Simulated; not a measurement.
# In: one candidate structure, part 2 of 3

Aim: relax In from this start, alpha-boron type (R-3m, No. 166), and see where it ends.

DFT PBE, scalar-relativistic, plane waves, PAW.

## 3. A loose first relaxation

Contents of input.yaml:

```yaml
crystal:
  lattice:
    - [3.8498254057, 2.2226977343, 6.5655005699]
    - [-3.8498254057, 2.2226977343, 6.5655005699]
    - [0.0, -4.4453954685, 6.5655005699]
  atoms:
    - { symbol: In, position: [0.01019, 0.65361, 0.01019] }
    - { symbol: In, position: [0.01019, 0.01019, 0.65361] }
    - { symbol: In, position: [0.65361, 0.01019, 0.01019] }
    - { symbol: In, position: [0.98981, 0.34639, 0.98981] }
    - { symbol: In, position: [0.34639, 0.98981, 0.98981] }
    - { symbol: In, position: [0.98981, 0.98981, 0.34639] }
    - { symbol: In, position: [0.22118, 0.6306, 0.22118] }
    - { symbol: In, position: [0.22118, 0.22118, 0.6306] }
    - { symbol: In, position: [0.6306, 0.22118, 0.22118] }
    - { symbol: In, position: [0.77882, 0.3694, 0.77882] }
    - { symbol: In, position: [0.3694, 0.77882, 0.77882] }
    - { symbol: In, position: [0.77882, 0.77882, 0.3694] }
basis:
  ecutwfc: 420
kpoints:
  mp_grid: { grid: [3, 3, 3] }
hamiltonian:
  xc: pbe
scf:
  occupations: { method: gaussian, width: 0.1 }
  lower_state_search: "off"
output:
  forces: true
  stress: true
  eigenvalues: true
relax:
  adjacent_minimum: "off"
  f_tol: 0.04
  max_steps: 70
  cell: { stress_tol: 0.4 }
```

Standard output:

```text
Warning: RAYON_NUM_THREADS=1 ignored (pool sized by the plan → 1); use --threads N
Engine: dft, x86_64-unknown-linux-gnu
Pseudopotentials: kind: paw
Pseudopotential: In, paw, valence charge 13, recommended cutoff 420 eV (normal), In.paw
Functional definition: PBE
  parameter kappa = 0.804
  parameter beta = 0.06672455060314922
  exchange = pbe_x(kappa = kappa, mu = beta*pi^2/3)
  correlation = pbe_c(beta = beta)
Crystal: 12 atoms, lattice volume = 337.086 Å³
Basis set: ecut = 420 eV, 6615 PW (Γ), exchange–correlation on 108×108×108 points (8 copies of the dense FFT grid, shifted against one another)
Bands: 94, of which v1, the nominal top of the filled ones, is band 78 counted from 1 (77 counted from 0)
Symmetry: 12 space group operations
Space group: R-3m (ITA 166), of the structure as read, at distance tolerance 7.0e-5 Å
k-points: 6 of 27
Non-local potential: In, projectors of the file, l = 0: 2, l = 1: 2, l = 2: 2, l = 3: 2
PAW form: soft (Blöchl's): semilocal exchange-correlation on the pseudo side does not see the compensation charge
PAW one-centre angular grid: In, 590 points (default); XC on 64 Gauss nodes
Initial density: superposition of atomic densities (neutral atoms: chi_scale 0, normalization atom), corrected by the library's trained network
Initial wavefunctions: pseudopotential atomic-orbital guess
Functional: x = pbe(κ = 0.804, μ = 0.2195149727645171), c = pbe(β = 0.06672455060314922)
SCF iter   1: F=—  HF=-67169.221986 eV  |F-HF|=—  |Δ(HF+E_count)|=         —  Δρ=2.73e-3  dr2=1.19e-1  ethr=1.77e-3  ⟨swp⟩=6.5  Hψ=2109  notcnv=0  defer=3
preconditioner: auto → LDOS  [insulator: Δε(μ)=0.255 eV  Ē_g=15.448 eV  σ=0.100 eV  W_gap=0.50  n_scr=64 (ndim 8)  ℏωp=25.3 eV  f_vac=0.110  D(μ)=2.54/eV (n_scr^D=14)  ε∞_Penn≈3.7  β→1.0]
SCF iter   2: F=—  HF=-67169.206728 eV  |F-HF|=—  |Δ(HF+E_count)|=   1.53e-2  Δρ=2.31e-3  dr2=6.39e-2  ethr=7.60e-5  ⟨swp⟩=2.0  Hψ=1159  notcnv=0  defer=55
SCF iter   3: F=—  HF=-67169.189926 eV  |F-HF|=—  |Δ(HF+E_count)|=   1.68e-2  Δρ=4.70e-4  dr2=1.22e-3  ethr=4.09e-5  ⟨swp⟩=2.7  Hψ=969  notcnv=0  defer=55
SCF iter   4: F=—  HF=-67169.189694 eV  |F-HF|=—  |Δ(HF+E_count)|=   2.32e-4  Δρ=1.48e-4  dr2=1.61e-4  ethr=7.82e-7  ⟨swp⟩=2.0  Hψ=977  notcnv=0  defer=55
SCF iter   5: F=—  HF=-67169.189676 eV  |F-HF|=—  |Δ(HF+E_count)|=   1.88e-5  Δρ=5.61e-5  dr2=1.80e-5  ethr=1.03e-7  ⟨swp⟩=2.0  Hψ=977  notcnv=0  defer=55
SCF iter   6: F=—  HF=-67169.189628 eV  |F-HF|=—  |Δ(HF+E_count)|=   4.79e-5  Δρ=1.52e-5  dr2=4.99e-7  ethr=1.15e-8  ⟨swp⟩=2.0  Hψ=1029  notcnv=0  defer=45
SCF iter   7: F=-67169.189628 eV  HF=-67169.189628 eV  |F-HF|=3.92e-8  |Δ(HF+E_count)|=   7.22e-7  Δρ=4.94e-6  dr2=6.78e-8  ethr=6.41e-11  ⟨swp⟩=12.5  Hψ=2781  notcnv=0
SCF 1 converged in 7 iterations: F = -67169.189628 eV  dr2 = 6.78e-8
relax step   1: F+E_penalty+E_count = -67169.18962847 eV  Δ(F+E_penalty+E_count) = +0.000e0 eV  max|allowed force component| = 2.224e0 eV/Å  Δτ_max = 0.0000 Å  P = +12.508 GPa  Ω = 337.086 Å³  (7 SCF iters, dr2 threshold 1.00e-7 eV, accepted)
Crystal: 12 atoms, lattice volume = 381.507 Å³
Basis set: ecut = 420 eV, 7481 PW (Γ), exchange–correlation on 108×108×108 points (8 copies of the dense FFT grid, shifted against one another)
Initial density: handed on by an earlier stage of this run
Initial wavefunctions: those handed on with the density
iter 1 solved again at ethr=2.81e-4 eV; its pass at ethr=3.10e-3 eV (dr2=4.38e-1 eV) is discarded
SCF iter   1: F=—  HF=-67172.178504 eV  |F-HF|=—  |Δ(HF+E_count)|=         —  Δρ=9.99e-3  dr2=4.40e-1  ethr=2.81e-4  ⟨swp⟩=2.2  Hψ=3335  notcnv=0
preconditioner: auto → LDOS  [insulator: Δε(μ)=0.149 eV  Ē_g=14.896 eV  σ=0.100 eV  W_gap=0.71  n_scr=70 (ndim 8)  ℏωp=23.7 eV  f_vac=0.119  D(μ)=2.97/eV (n_scr^D=14)  ε∞_Penn≈3.5  β→1.0]
SCF iter   2: F=—  HF=-67172.259204 eV  |F-HF|=—  |Δ(HF+E_count)|=   8.07e-2  Δρ=8.43e-3  dr2=5.68e-1  ethr=2.81e-4  ⟨swp⟩=3.5  Hψ=1238  notcnv=0
SCF iter   3: F=—  HF=-67172.098655 eV  |F-HF|=—  |Δ(HF+E_count)|=   1.61e-1  Δρ=1.26e-3  dr2=6.46e-3  ethr=2.81e-4  ⟨swp⟩=2.3  Hψ=1169  notcnv=0  defer=51
SCF iter   4: F=—  HF=-67172.099643 eV  |F-HF|=—  |Δ(HF+E_count)|=   9.88e-4  Δρ=4.68e-4  dr2=9.36e-4  ethr=4.14e-6  ⟨swp⟩=2.0  Hψ=983  notcnv=0  defer=51
SCF iter   5: F=—  HF=-67172.099310 eV  |F-HF|=—  |Δ(HF+E_count)|=   3.33e-4  Δρ=7.71e-5  dr2=1.65e-5  ethr=6.00e-7  ⟨swp⟩=2.0  Hψ=981  notcnv=0  defer=51
SCF iter   6: F=—  HF=-67172.099327 eV  |F-HF|=—  |Δ(HF+E_count)|=   1.62e-5  Δρ=1.83e-5  dr2=1.21e-6  ethr=1.05e-8  ⟨swp⟩=2.0  Hψ=983  notcnv=0  defer=51
SCF iter   7: F=-67172.099327 eV  HF=-67172.099327 eV  |F-HF|=1.01e-7  |Δ(HF+E_count)|=   6.75e-7  Δρ=6.44e-6  dr2=2.04e-7  ethr=7.69e-10  ⟨swp⟩=11.0  Hψ=2533  notcnv=0
the search or the solves at the SCF's close seem to have found levels that the self-consistency loop had missed (the run counts 1). By its estimate they hold under 1e-12 electrons; where the run keeps them, the occupations were computed again with them
SCF 2 converged in 7 iterations: F = -67172.099327 eV  dr2 = 2.04e-7
relax step   2: F+E_penalty+E_count = -67172.09932722 eV  Δ(F+E_penalty+E_count) = -2.910e0 eV  max|allowed force component| = 8.269e-1 eV/Å  Δτ_max = 0.1737 Å  P = +2.747 GPa  Ω = 381.507 Å³  energy of the carried Pulay correction = -1.188e-2 eV  (7 SCF iters, dr2 threshold 1.20e-6 eV, accepted)
Crystal: 12 atoms, lattice volume = 403.334 Å³
Basis set: ecut = 420 eV, 7933 PW (Γ), exchange–correlation on 108×108×108 points (8 copies of the dense FFT grid, shifted against one another)
iter 1 solved again at ethr=3.21e-5 eV; its pass at ethr=3.10e-3 eV (dr2=5.01e-2 eV) is discarded
SCF iter   1: F=—  HF=-67172.504109 eV  |F-HF|=—  |Δ(HF+E_count)|=         —  Δρ=3.43e-3  dr2=5.03e-2  ethr=3.21e-5  ⟨swp⟩=2.5  Hψ=3541  notcnv=0
preconditioner: auto → LDOS  [insulator: Δε(μ)=0.139 eV  Ē_g=14.662 eV  σ=0.100 eV  W_gap=0.64  n_scr=76 (ndim 8)  ℏωp=23.1 eV  f_vac=0.123  D(μ)=3.43/eV (n_scr^D=14)  ε∞_Penn≈3.5  β→1.0]
SCF iter   2: F=—  HF=-67172.502972 eV  |F-HF|=—  |Δ(HF+E_count)|=   1.14e-3  Δρ=1.93e-3  dr2=1.94e-2  ethr=3.21e-5  ⟨swp⟩=2.0  Hψ=1092  notcnv=0
SCF iter   3: F=—  HF=-67172.497198 eV  |F-HF|=—  |Δ(HF+E_count)|=   5.77e-3  Δρ=5.26e-4  dr2=1.88e-3  ethr=1.24e-5  ⟨swp⟩=2.0  Hψ=1026  notcnv=0
SCF iter   4: F=—  HF=-67172.496771 eV  |F-HF|=—  |Δ(HF+E_count)|=   4.26e-4  Δρ=1.15e-4  dr2=1.28e-4  ethr=1.21e-6  ⟨swp⟩=2.2  Hψ=981  notcnv=0
SCF iter   5: F=—  HF=-67172.496714 eV  |F-HF|=—  |Δ(HF+E_count)|=   5.77e-5  Δρ=4.64e-5  dr2=1.80e-5  ethr=8.21e-8  ⟨swp⟩=2.0  Hψ=1033  notcnv=0
SCF iter   6: F=-67172.496712 eV  HF=-67172.496712 eV  |F-HF|=2.75e-7  |Δ(HF+E_count)|=   1.91e-6  Δρ=1.12e-5  dr2=4.34e-7  ethr=7.69e-10  ⟨swp⟩=6.7  Hψ=2647  notcnv=0
SCF 3 converged in 6 iterations: F = -67172.496712 eV  dr2 = 4.34e-7
relax step   3: F+E_penalty+E_count = -67172.49671209 eV  Δ(F+E_penalty+E_count) = -3.974e-1 eV  max|allowed force component| = 9.861e-2 eV/Å  Δτ_max = 0.0688 Å  P = +0.790 GPa  Ω = 403.334 Å³  energy of the carried Pulay correction = -1.691e-2 eV  (6 SCF iters, dr2 threshold 1.20e-6 eV, accepted)
Crystal: 12 atoms, lattice volume = 410.488 Å³
Basis set: ecut = 420 eV, 8017 PW (Γ), exchange–correlation on 108×108×108 points (8 copies of the dense FFT grid, shifted against one another)
iter 1 solved again at ethr=1.59e-6 eV; its pass at ethr=3.10e-3 eV (dr2=2.47e-3 eV) is discarded
SCF iter   1: F=—  HF=-67172.536720 eV  |F-HF|=—  |Δ(HF+E_count)|=         —  Δρ=7.51e-4  dr2=2.59e-3  ethr=1.59e-6  ⟨swp⟩=2.5  Hψ=3066  notcnv=0
preconditioner: auto → LDOS  [insulator: Δε(μ)=0.153 eV  Ē_g=14.588 eV  σ=0.100 eV  W_gap=0.68  n_scr=76 (ndim 8)  ℏωp=22.9 eV  f_vac=0.124  D(μ)=3.27/eV (n_scr^D=14)  ε∞_Penn≈3.5  β→1.0]
SCF iter   2: F=—  HF=-67172.536582 eV  |F-HF|=—  |Δ(HF+E_count)|=   1.38e-4  Δρ=3.29e-4  dr2=7.86e-4  ethr=1.59e-6  ⟨swp⟩=2.0  Hψ=1033  notcnv=0
SCF iter   3: F=—  HF=-67172.536341 eV  |F-HF|=—  |Δ(HF+E_count)|=   2.41e-4  Δρ=1.55e-4  dr2=2.28e-4  ethr=5.04e-7  ⟨swp⟩=2.0  Hψ=1033  notcnv=0
SCF iter   4: F=—  HF=-67172.536280 eV  |F-HF|=—  |Δ(HF+E_count)|=   6.06e-5  Δρ=4.23e-5  dr2=1.05e-5  ethr=1.46e-7  ⟨swp⟩=2.0  Hψ=1033  notcnv=0
SCF iter   5: F=-67172.536277 eV  HF=-67172.536277 eV  |F-HF|=1.33e-7  |Δ(HF+E_count)|=   3.01e-6  Δρ=8.71e-6  dr2=5.44e-7  ethr=7.69e-10  ⟨swp⟩=6.0  Hψ=2635  notcnv=0
SCF 4 converged in 5 iterations: F = -67172.536277 eV  dr2 = 5.44e-7
relax step   4: F+E_penalty+E_count = -67172.53627682 eV  Δ(F+E_penalty+E_count) = -3.956e-2 eV  max|allowed force component| = 3.741e-2 eV/Å  Δτ_max = 0.0144 Å  P = +0.277 GPa  Ω = 410.488 Å³  energy of the carried Pulay correction = -1.846e-2 eV  (5 SCF iters, dr2 threshold 1.20e-6 eV, accepted)
Basis set: ecut = 420 eV, 8017 PW (Γ), exchange–correlation on 120×120×120 points (8 copies of the dense FFT grid, shifted against one another)
Initial wavefunctions: pseudopotential atomic-orbital guess (no wavefunctions were taken with the density)
iter 1 solved again at ethr=1.04e-7 eV; its pass at ethr=3.10e-3 eV (dr2=1.63e-4 eV) is discarded
SCF iter   1: F=—  HF=-67172.548367 eV  |F-HF|=—  |Δ(HF+E_count)|=         —  Δρ=1.74e-4  dr2=2.35e-5  ethr=1.04e-7  ⟨swp⟩=3.0  Hψ=3921  notcnv=0
preconditioner: auto → LDOS  [insulator: Δε(μ)=0.154 eV  Ē_g=14.584 eV  σ=0.100 eV  W_gap=0.68  n_scr=76 (ndim 8)  ℏωp=22.9 eV  f_vac=0.122  D(μ)=3.24/eV (n_scr^D=14)  ε∞_Penn≈3.5  β→1.0]
SCF iter   2: F=—  HF=-67172.548562 eV  |F-HF|=—  |Δ(HF+E_count)|=   1.95e-4  Δρ=7.32e-5  dr2=1.53e-5  ethr=1.51e-8  ⟨swp⟩=2.0  Hψ=1033  notcnv=0
SCF iter   3: F=—  HF=-67172.548559 eV  |F-HF|=—  |Δ(HF+E_count)|=   2.58e-6  Δρ=1.68e-5  dr2=8.00e-7  ethr=9.79e-9  ⟨swp⟩=2.0  Hψ=1032  notcnv=0
SCF iter   4: F=—  HF=-67172.548411 eV  |F-HF|=—  |Δ(HF+E_count)|=   1.49e-4  Δρ=2.89e-6  dr2=4.36e-8  ethr=5.13e-10  ⟨swp⟩=2.0  Hψ=1033  notcnv=0
SCF iter   5: F=-67172.548411 eV  HF=-67172.548411 eV  |F-HF|=3.94e-9  |Δ(HF+E_count)|=   7.61e-9  Δρ=8.36e-7  dr2=2.14e-9  ethr=4.92e-12  ⟨swp⟩=7.0  Hψ=2295  notcnv=0
SCF 5 converged in 5 iterations: F = -67172.548411 eV  dr2 = 2.14e-9
relax step   5: F+E_penalty+E_count = -67172.54841082 eV  Δ(F+E_penalty+E_count) = -1.213e-2 eV  max|allowed force component| = 3.765e-2 eV/Å  Δτ_max = 0.0000 Å  P = +0.278 GPa  Ω = 410.488 Å³  stress off target by 3.46e-1 GPa  SCF on the basis re-selected at this cell (its energy is not comparable with the rows above)  (5 SCF iters)
basis re-selected at this cell: Δ(F+E_penalty+E_count) = -1.213e-2 eV, ΔP = +0.001 GPa vs the last step (what re-selecting the basis moved, of the pressure what is left beyond the Pulay correction that the steps carried, after the strain that the cell walked since its last selection, with what the two solves' SCF thresholds leave and, on support functions, any second-order correction that the steps lacked; it is no measure of the basis error at this ecutwfc). The dense FFT grid was sized anew with the basis: this SCF ran on 60×60×60 points, the steps before it on 54×54×54, so part of this shift can come from that change (see relax.cell in the input reference). This SCF's stress stands 3.46e-1 GPa from its target on what of the cell is left free (relax.cell.stress_tol is 4.00e-1 GPa) and its largest allowed force component is 3.77e-2 eV/Å (relax.f_tol is 4.00e-2 eV/Å): within both
SCF converged after 5 iterations
Free energy (F): -67172.548411 eV
Harris-Foulkes:  -67172.548411 eV  (|F-HF|=3.94e-9)
Internal energy: -67172.532204 eV  (E = F + TS)
E sigma→0 (E₀):  -67172.540307 eV
Entropy (-TS):   -0.016207 eV (-1.351 meV/atom)
Fermi energy:    6.700119 eV
--- Per-component energies (eV) ---
  E_band       = -815.498706
  E_kinetic    = 2899.967266
  E_local      = -17464.984447  (includes V_loc(G=0)·N_el)
  E_nonlocal   = 4392.845010
  E_hartree    = 7077.558668
  E_xc         = -2585.005748
  E_vxc        = -1191.652955  (∫ρ·V_xc dr)
  E_paw        = -49837.124723  (= ΣΔE_a)
  E_vpaw       = -3606.791125  (= ΣTr[D̂ρ^β])
  E_aug_tail   = 0.000305  (compensation charges beyond the density's cutoff)
  E_ewald      = -11655.788533
  E_smearing   = -0.016207  (= −TS)
  E_closure    = 0.000000  (closes the sum)
  Σ components = -67172.548411   (vs F -67172.548411, Δ=0.00e0)
--- Forces (eV/Å), atoms counted from 1 ---
  atom   1  In     0.02769588    -0.01599023    -0.03765320
  atom   2  In    -0.00000000     0.03198045    -0.03765320
  atom   3  In    -0.02769588    -0.01599023    -0.03765320
  atom   4  In    -0.02769588     0.01599023     0.03765320
  atom   5  In     0.02769588     0.01599023     0.03765320
  atom   6  In     0.00000000    -0.03198045     0.03765320
  atom   7  In    -0.01671736     0.00965177     0.01808721
  atom   8  In    -0.00000000    -0.01930355     0.01808721
  atom   9  In     0.01671736     0.00965177     0.01808721
  atom  10  In     0.01671736    -0.00965177    -0.01808721
  atom  11  In    -0.01671736    -0.00965177    -0.01808721
  atom  12  In     0.00000000     0.01930355    -0.01808721
  max |Σ_I F_I| component: 1.04e-17 eV/Å
--- Stress (GPa, compression-positive) ---
        0.345685       0.000000       0.000000
        0.000000       0.345685      -0.000000
        0.000000      -0.000000       0.143339
  P = ⅓ Tr σ = 0.2782 GPa (2.782 kbar)
--- Band table (eV; the first three rows and the last of 6) ---
  k-point 0: bands = ["-8.1400", "-8.0866", "-8.0866", "-8.0547", "-8.0287", "-8.0287", "-8.0243", "-7.9647", "-7.9527", "-7.9527", "-7.9476", "-7.9476", "-7.9442", "-7.9356", "-7.9356", "-7.9106", "-7.9045", "-7.8994", "-7.8994", "-7.8774", "-7.8653", "-7.8558", "-7.8558", "-7.8027", "-7.7997", "-7.7997", "-7.7787", "-7.7787", "-7.7774", "-7.7526", "-7.7202", "-7.7202", "-7.7177", "-7.7177", "-7.6961", "-7.6961", "-7.6628", "-7.6628", "-7.5905", "-7.5905", "-7.5891", "-7.5585", "-7.5340", "-7.5340", "-7.5267", "-7.5174", "-7.5087", "-7.5087", "-7.4864", "-7.4864", "-7.4740", "-7.4648", "-7.4648", "-7.4235", "-7.4187", "-7.3624", "-7.3620", "-7.3620", "-7.3298", "-7.3298", "-2.0210", "0.5253", "0.7512", "0.7512", "0.9400", "1.6440", "1.6440", "1.8260", "2.2519", "2.2519", "3.6709", "4.8777", "5.2147", "5.2147", "6.5048", "6.5048", "6.5143", "6.5329", "6.5329", "7.6495", "8.0597", "9.1302", "9.1302", "9.1733", "9.1733", "9.8030", "10.1438", "10.1438", "10.2522", "11.1270", "11.1362", "11.4104", "11.4104", "11.5461"]
  k-point 1: bands = ["-8.1387", "-8.1031", "-8.0991", "-8.0759", "-8.0438", "-8.0168", "-8.0162", "-7.9828", "-7.9729", "-7.9697", "-7.9483", "-7.9465", "-7.9349", "-7.9262", "-7.9179", "-7.9172", "-7.8970", "-7.8941", "-7.8790", "-7.8608", "-7.8603", "-7.8376", "-7.8130", "-7.8125", "-7.8055", "-7.7979", "-7.7848", "-7.7701", "-7.7650", "-7.7518", "-7.7307", "-7.7193", "-7.7084", "-7.7010", "-7.6999", "-7.6899", "-7.6603", "-7.6468", "-7.6279", "-7.6171", "-7.5720", "-7.5675", "-7.5562", "-7.5480", "-7.5282", "-7.5189", "-7.5039", "-7.4763", "-7.4716", "-7.4703", "-7.4672", "-7.4568", "-7.4314", "-7.4290", "-7.4183", "-7.4031", "-7.4001", "-7.3675", "-7.3525", "-7.3268", "-1.6956", "-0.4674", "0.3159", "0.5090", "0.9505", "1.6641", "1.8047", "2.1454", "2.8929", "3.6977", "4.2490", "4.6337", "5.0694", "5.3741", "5.8397", "5.9633", "6.2776", "6.7465", "7.0348", "7.1718", "7.6845", "8.3650", "8.4409", "9.1469", "9.1978", "9.2661", "9.8075", "9.8236", "10.2251", "10.4983", "10.6105", "10.7491", "11.0752", "11.0972"]
  k-point 2: bands = ["-8.1314", "-8.1078", "-8.0952", "-8.0602", "-8.0507", "-8.0336", "-8.0169", "-7.9790", "-7.9748", "-7.9640", "-7.9517", "-7.9507", "-7.9447", "-7.9279", "-7.9209", "-7.9035", "-7.8995", "-7.8865", "-7.8830", "-7.8670", "-7.8495", "-7.8354", "-7.8338", "-7.8289", "-7.8107", "-7.8025", "-7.7768", "-7.7618", "-7.7561", "-7.7389", "-7.7270", "-7.7264", "-7.7203", "-7.6981", "-7.6854", "-7.6770", "-7.6536", "-7.6409", "-7.6178", "-7.6137", "-7.5886", "-7.5707", "-7.5700", "-7.5643", "-7.5390", "-7.5063", "-7.5014", "-7.4749", "-7.4711", "-7.4663", "-7.4623", "-7.4596", "-7.4321", "-7.4222", "-7.4148", "-7.3988", "-7.3970", "-7.3785", "-7.3533", "-7.3313", "-1.6202", "-0.3397", "-0.0215", "0.2535", "0.8455", "1.5284", "2.5513", "2.5808", "2.9888", "3.6296", "4.0860", "4.4853", "4.8648", "5.6591", "5.7304", "5.8395", "5.9982", "6.1508", "7.0249", "7.5654", "8.0283", "8.3414", "8.6218", "8.7917", "9.2651", "9.6011", "9.7541", "9.8879", "10.0386", "10.1341", "10.5217", "10.5561", "10.9853", "11.1915"]
  k-point 5: bands = ["-8.1349", "-8.1051", "-8.0856", "-8.0646", "-8.0538", "-8.0198", "-7.9960", "-7.9884", "-7.9856", "-7.9753", "-7.9580", "-7.9496", "-7.9393", "-7.9215", "-7.9177", "-7.9140", "-7.9012", "-7.8918", "-7.8755", "-7.8730", "-7.8666", "-7.8649", "-7.8237", "-7.8176", "-7.8121", "-7.8084", "-7.7693", "-7.7569", "-7.7475", "-7.7394", "-7.7392", "-7.7167", "-7.6951", "-7.6915", "-7.6864", "-7.6800", "-7.6474", "-7.6441", "-7.6220", "-7.6073", "-7.5966", "-7.5855", "-7.5773", "-7.5636", "-7.5250", "-7.5082", "-7.4951", "-7.4809", "-7.4707", "-7.4624", "-7.4578", "-7.4446", "-7.4342", "-7.4299", "-7.4122", "-7.4060", "-7.4003", "-7.3783", "-7.3591", "-7.3317", "-1.4680", "-0.5417", "-0.3317", "0.2925", "0.9146", "2.4091", "2.4136", "2.7108", "2.8294", "2.9922", "3.9766", "4.4051", "5.3158", "5.5394", "5.7756", "5.9610", "6.5520", "6.5924", "6.9333", "7.2458", "7.8147", "7.8925", "8.3050", "8.3892", "8.7324", "9.1714", "9.4226", "9.8742", "9.8879", "10.2840", "10.5859", "11.1198", "11.3569", "11.5011"]
--- Relaxed structure (4 steps of the walk, 4 accepted, 1 SCFs on fresh bases) ---
  F+E_penalty+E_count = -67172.54841082 eV   max|allowed force component| = 3.765e-2 eV/Å   (the final SCF, on the basis selected at the relaxed cell)
  cell:  # Å, volume = 410.4876 Å³
    - [4.060212321771969, 2.344164676960329, 7.188063063323043]
    - [-4.060212321771969, 2.344164676960329, 7.188063063323043]
    - [-3.0029125107450605e-33, -4.6883293538659165, 7.188063063340897]
  atoms:
    - { symbol: In, position: [0.019995473665984947, 0.6415382759913207, 0.019995473665984892] }
    - { symbol: In, position: [0.019995473665985003, 0.019995473665985003, 0.6415382759913207] }
    - { symbol: In, position: [0.6415382759913207, 0.019995473665984947, 0.019995473665984892] }
    - { symbol: In, position: [0.980004526334015, 0.35846172400867926, 0.9800045263340149] }
    - { symbol: In, position: [0.35846172400867926, 0.980004526334015, 0.9800045263340149] }
    - { symbol: In, position: [0.9800045263340151, 0.9800045263340151, 0.3584617240086792] }
    - { symbol: In, position: [0.23399989156569465, 0.6130768011247341, 0.23399989156569467] }
    - { symbol: In, position: [0.23399989156569462, 0.23399989156569462, 0.613076801124734] }
    - { symbol: In, position: [0.6130768011247341, 0.23399989156569465, 0.23399989156569467] }
    - { symbol: In, position: [0.7660001084343053, 0.3869231988752661, 0.7660001084343053] }
    - { symbol: In, position: [0.3869231988752661, 0.7660001084343053, 0.7660001084343053] }
    - { symbol: In, position: [0.7660001084343053, 0.7660001084343053, 0.38692319887526605] }
```

Run time: 30 s. Hardware: 1 thread of an x86-64 CPU, shared host; peak memory 0.78 GiB.

Step by step:

| step | energy from step 1 (eV/cell) | largest force component (eV/Å) | pressure (GPa) | volume (Å³) |
| --- | --- | --- | --- | --- |
| 1 | 0.0000 | 2.2242 | 12.51 | 337.09 |
| 2 | -2.9097 | 0.8269 | 2.75 | 381.51 |
| 3 | -3.3071 | 0.0986 | 0.79 | 403.33 |
| 4 | -3.3466 | 0.0374 | 0.28 | 410.49 |
| 5 | -3.3588 | 0.0377 | 0.28 | 410.49 |

Step 1 is the start. Step 5 repeats the geometry before it on a plane-wave basis chosen anew for that cell, so its energy need not be comparable with the rows above.

Lengths and angles in the start's conventional setting:

|  | before | after | change |
| --- | --- | --- | --- |
| a (Å) | 7.700 | 8.120 | +5.5 % |
| b (Å) | 7.700 | 8.120 | +5.5 % |
| c (Å) | 19.697 | 21.564 | +9.5 % |
| volume (Å³/atom) | 28.09 | 34.21 | +21.8 % |
| shortest distance (Å) | 2.616 | 2.848 | +8.8 % |
| space group (0.01 Å) | R-3m | R-3m | same |

Forces and stress were held to the start's 12 operations: a distortion of lower symmetry was not tested.

(Continued in part 3 of 3.)
